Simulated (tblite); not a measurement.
# ScNH2Cl2 (SMILES [NH2][Sc]([Cl])[Cl]): GFN1-xTB

What is the vertical singlet–triplet gap of ScNH2Cl2 at GFN1-xTB? 

Program for the calculation: tblite 0.8.0.

4 further runs of the same task are left out: 4 set aside as unsound or not needed.

### Step 1. The molecule

ScNH2Cl2: 6 atoms, total charge 0, spin state singlet. As SMILES, `[NH2][Sc]([Cl])[Cl]`. The coordinates come from a PBE0-D4/def2-TZVP relaxation. This is one conformer, not always the lowest.

Bond lengths: N1–Sc2 1.940 Å, Sc2–Cl3 2.300 Å, Sc2–Cl4 2.300 Å, N1–H5 1.013 Å, N1–H6 1.013 Å. Angles: N1–Sc2–Cl3 116.3°, N1–Sc2–Cl4 116.3°, Cl3–Sc2–Cl4 127.4°, Sc2–N1–H5 125.9°, Sc2–N1–H6 125.8°, H5–N1–H6 108.4°.

### Step 2. Energy and gradient at GFN1-xTB

Input file script.py:

```python
import json
import numpy as np
from ase import Atom, Atoms
from tblite.ase import TBLite
from ase.units import kJ, mol as mol_
from ase.units import Debye

mol = Atoms([
    Atom("N", (-0.211600, 1.079800, -0.010300)),
    Atom("Sc", (0.169700, -0.822600, -0.004900)),
    Atom("Cl", (2.037200, -1.484600, 1.163400)),
    Atom("Cl", (-1.297000, -2.158400, -1.168800)),
    Atom("H", (0.335500, 1.795800, 0.452100)),
    Atom("H", (-0.991700, 1.526100, -0.477500)),
])
start = mol.get_positions()

mol.calc = TBLite(
    method="GFN1-xTB",
    multiplicity=1,
    accuracy=0.1,
    spin_polarization=1.0,
)
print(f"Energy: {mol.get_potential_energy() / (kJ / mol_):.6f} kJ/mol")
print(f"Dipole: {np.linalg.norm(mol.get_dipole_moment()) / Debye:.4f} D")
for a, q in zip(mol, mol.get_charges()):
    print(f"{a.symbol}{a.index + 1} {q:+.4f}")
print("Forces (eV/angstrom):")
for a, F in zip(mol, mol.get_forces()):
    print(f"{a.symbol:<2} {F[0]:11.6f} {F[1]:11.6f} {F[2]:11.6f}")
json.dump(dict(energy=mol.get_potential_energy(), forces=mol.get_forces().tolist(), dipole=mol.get_dipole_moment().tolist(), charges=mol.get_charges().tolist(),
               symbols=mol.get_chemical_symbols(), start=start.tolist(), final=mol.positions.tolist()), open("results.json", "w"))
```

Started as:

```console
$ python script.py
```

The program printed:

```text
------------------------------------------------------------
  cycle        total energy    energy error   density error
------------------------------------------------------------
      1     -13.26437298692  -1.3312174E+01   5.2583456E-01
      2     -13.27566753452  -1.1294548E-02   7.2485488E-01
      3     -13.64102073025  -3.6535320E-01   3.4965410E-01
      4     -13.80033788251  -1.5931715E-01   2.2270471E-01
      5     -13.87716936853  -7.6831486E-02   1.4737845E-01
      6     -13.93559099179  -5.8421623E-02   4.8363774E-02
      7     -13.93758025974  -1.9892679E-03   1.7885923E-02
      8     -13.93897169872  -1.3914390E-03   2.2335536E-02
      9     -13.93457738967   4.3943091E-03   4.0645016E-02
     10     -13.94038627141  -5.8088817E-03   7.8311154E-03
     11     -13.94040809248  -2.1821064E-05   3.0281599E-03
     12     -13.94046282681  -5.4734333E-05   1.6133436E-04
     13     -13.94046294319  -1.1638309E-07   1.6793740E-04
     14     -13.94046301899  -7.5801099E-08   2.9275552E-05
     15     -13.94046302210  -3.1071039E-09   9.3775942E-06
     16     -13.94046302256  -4.6145310E-10   3.5680351E-07
------------------------------------------------------------

 total:                                   0.025 sec
Energy: -36600.680630 kJ/mol
Dipole: 3.6598 D
N1 -0.5901
Sc2 +0.6361
Cl3 -0.2647
Cl4 -0.2647
H5 +0.2418
H6 +0.2417
Forces (eV/angstrom):
N     0.109413   -0.562240   -0.000442
Sc    0.058618   -0.286899    0.000878
Cl   -0.625196    0.149320   -0.400554
Cl    0.518343    0.380026    0.399188
H    -0.009588    0.164938    0.015167
H    -0.051589    0.154855   -0.014236
```

Wall time 0.37 s (1 thread of Intel Xeon at 2.50GHz (Skylake/Cascade Lake), shared host).

### Step 3. The triplet, same level

Input file calc.py:

```python
import json
import numpy as np
from tblite.interface import Calculator

symbols = ["N", "Sc", "Cl", "Cl", "H", "H"]
numbers = np.array([7, 21, 17, 17, 1, 1])
positions = np.array([  # bohr
    [-0.399866, 2.040526, -0.019464],
    [0.320687, -1.554489, -0.009260],
    [3.849750, -2.805487, 2.198507],
    [-2.450975, -4.078785, -2.208712],
    [0.634003, 3.393570, 0.854345],
    [-1.874041, 2.883911, -0.902344],
])

tb = Calculator("GFN1-xTB", numbers, positions, charge=0, uhf=2)
tb.set("accuracy", 0.1)
tb.add("spin-polarization", 1.0)
sp = tb.singlepoint()

print(f"Total energy: {sp.get('energy') * 27.211386:.8f} eV")
eps = np.atleast_2d(sp.get("orbital-energies")) * 27.211386
occ = np.atleast_2d(sp.get("orbital-occupations"))
filled = occ.sum(axis=0) if eps.shape[0] == 1 else occ[0]
homo = np.nonzero(filled > 0.5)[0].max()
print("  MO   occupation   energy/eV")
for i in range(max(0, homo - 4), min(eps.shape[1], homo + 5)):
    print(f"{i + 1:4d} {filled[i]:10.4f} {eps[0, i]:12.4f}")
mu = sp.get("dipole") * 2.541746
print(f"|mu|: {np.linalg.norm(mu):.4f} D, components " + " ".join(f"{c:.4f}" for c in mu))
q = sp.get("charges")
g = sp.get("gradient")
print("atom     charge      dE/dx        dE/dy        dE/dz   (Eh/bohr)")
for i, s in enumerate(symbols):
    print(f"{s:<2}{i + 1:<3} {q[i]:9.4f} {g[i, 0]:12.7f} {g[i, 1]:12.7f} {g[i, 2]:12.7f}")
print(f"gradient norm {np.linalg.norm(g):.6f} Eh/bohr")
out = {k: np.asarray(sp.get(k)).tolist() for k in ("energy", "gradient", "charges", "dipole", "orbital-energies", "orbital-occupations")}
out.update(symbols=symbols, positions=(positions * 0.529177210903).tolist())
json.dump(out, open("results.json", "w"))
```

Started as:

```console
$ python calc.py
```

The program printed:

```text
------------------------------------------------------------
  cycle        total energy    energy error   density error
------------------------------------------------------------
      1     -13.63053143410  -1.3678333E+01   4.6219827E-01
      2     -13.80551171122  -1.7498028E-01   2.6301176E-01
      3     -13.74327391256   6.2237799E-02   2.7766171E-01
      4     -13.83828563949  -9.5011727E-02   1.4140365E-01
      5     -13.86231374459  -2.4028105E-02   8.7172131E-02
      6     -13.87037467530  -8.0609307E-03   4.1602939E-02
      7     -13.87165757319  -1.2828979E-03   1.7699188E-02
      8     -13.87068024686   9.7732633E-04   3.0113312E-02
      9     -13.87228872341  -1.6084765E-03   1.8353466E-03
     10     -13.87225292828   3.5795133E-05   4.8286135E-03
     11     -13.87228705620  -3.4127918E-05   1.8291916E-03
     12     -13.87229267628  -5.6200874E-06   6.8852694E-05
     13     -13.87229268195  -5.6701897E-09   9.3872740E-06
     14     -13.87229268182   1.2876811E-10   1.3941978E-05
     15     -13.87229268208  -2.5831781E-10   4.5285340E-06
     16     -13.87229268200   8.7355900E-11   8.3649978E-06
     17     -13.87229268211  -1.1910828E-10   4.8581728E-07
------------------------------------------------------------

 total:                                   0.016 sec
Total energy: -377.48431088 eV
  MO   occupation   energy/eV
   9     1.0000     -13.1586
  10     1.0000     -13.1581
  11     1.0000     -12.9832
  12     1.0000     -12.9609
  13     0.9050      -9.9045
  14     0.0731      -9.7806
  15     0.0199      -9.7454
  16     0.0020      -9.6859
  17     0.0000      -9.5270
|mu|: 6.7466 D, components -1.3255 6.6151 -0.0192
atom     charge      dE/dx        dE/dy        dE/dz   (Eh/bohr)
N 1     -0.3444    0.0025229   -0.0122747    0.0000695
Sc2      0.2325   -0.0071438    0.0355563   -0.0000980
Cl3     -0.2013    0.0133923   -0.0044142    0.0084202
Cl4     -0.2014   -0.0106376   -0.0092651   -0.0083867
H 5      0.2573   -0.0007271   -0.0051593   -0.0011670
H 6      0.2573    0.0025933   -0.0044430    0.0011621
gradient norm 0.045472 Eh/bohr
```

Wall time 0.29 s (1 thread of Intel Xeon at 2.50GHz (Skylake/Cascade Lake), shared host).

### Step 4. Summary of results

At GFN1-xTB:

| quantity | value |
| --- | --- |
| singlet: total energy | -13.94046 Eh |
| singlet: dipole moment | 3.66 D |
| singlet: largest force on an atom | 0.757 eV/Å |
| triplet: total energy | -13.87229 Eh |
| triplet: dipole moment | 6.75 D |
| triplet: HOMO energy (as the program lists it) | -9.90 eV |
| triplet: LUMO energy (as the program lists it) | -9.78 eV |
| triplet: largest force on an atom | 1.865 eV/Å |
| vertical energy of the triplet above the singlet | 1.855 eV |

In words: At this shape the triplet lies 1.86 eV (43 kcal/mol) above the singlet. The largest force (singlet) is 0.76 eV/Å: the shape isn't a stationary point for this species at this level. Mulliken charges (singlet) run from -0.59 on N1 to +0.64 on Sc2.
